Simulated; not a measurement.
# CrI3: the cost of one run

Method: DFT, HSE06, collinear spin, plane waves, PAW.

**1. The cell**

It takes space group Pm-3m (No. 221, cubic). The conventional cell has a = 5.667 Å, b = 5.667 Å, c = 5.667 Å, α = 90.00°, β = 90.00°, γ = 90.00°. Around Cr (site symmetry m-3m) lie 6 I at 2.83 Å. Around I (site symmetry 4/mmm) lie 2 Cr at 2.83 Å.

In its conventional cell, by symmetry (the run takes the cell typed in the input):

```cif
data_structure
_symmetry_space_group_name_H-M 'Pm-3m'
_symmetry_Int_Tables_number 221
_cell_length_a 5.6671
_cell_length_b 5.6671
_cell_length_c 5.6671
_cell_angle_alpha 90.000
_cell_angle_beta 90.000
_cell_angle_gamma 90.000
_cell_volume 182.01
loop_
_atom_site_label
_atom_site_type_symbol
_atom_site_symmetry_multiplicity
_atom_site_Wyckoff_symbol
_atom_site_fract_x
_atom_site_fract_y
_atom_site_fract_z
_atom_site_occupancy
Cr1 Cr 1 a 0.00000 0.00000 0.00000 1
I1 I 3 d 0.50000 0.00000 0.00000 1
```

The run starts from atomic densities.

**2. The run**

Input file input.yaml:

```yaml
crystal:
  lattice:
    - [5.667104, 0.0, 0.0]
    - [0.0, 5.667104, 0.0]
    - [0.0, 0.0, 5.667104]
  atoms:
    - { symbol: Cr, position: [0.0, 0.0, 0.0], spin: 3.58 }
    - { symbol: I, position: [0.5, 0.0, 0.0] }
    - { symbol: I, position: [0.0, 0.5, 0.0] }
    - { symbol: I, position: [0.0, 0.0, 0.5], spin: 0.16 }
kpoints:
  mp_grid: { grid: [2, 2, 2], shift: [0, 0, 0] }
magnetization:
  spin_polarized: true
scf:
  occupations: { method: fermi_dirac, width: 0.0773 }
hamiltonian:
  pseudopotentials: { kind: paw }
  xc: hse06
basis:
  ecutwfc: 420
  fft_grid_basis: typed
output:
  forces: true
  stress: true
  eigenvalues: true
  bader: true
  populations: true
  elf: true
  write_potential: true
  volumetric_format: npy
  dos:
    e_range: [-12, 8]
    de: 0.05
    projected: { site_lists: { Cr: [Cr], I: [I] } }
    method: { smearing: { sigma: 0.1, scheme: gaussian } }
```

**Question.** How long does this run take on 2 threads of an Arm CPU, shared host, and how much memory does it need?

About 2.8 min, with a peak of 1.3 GiB.
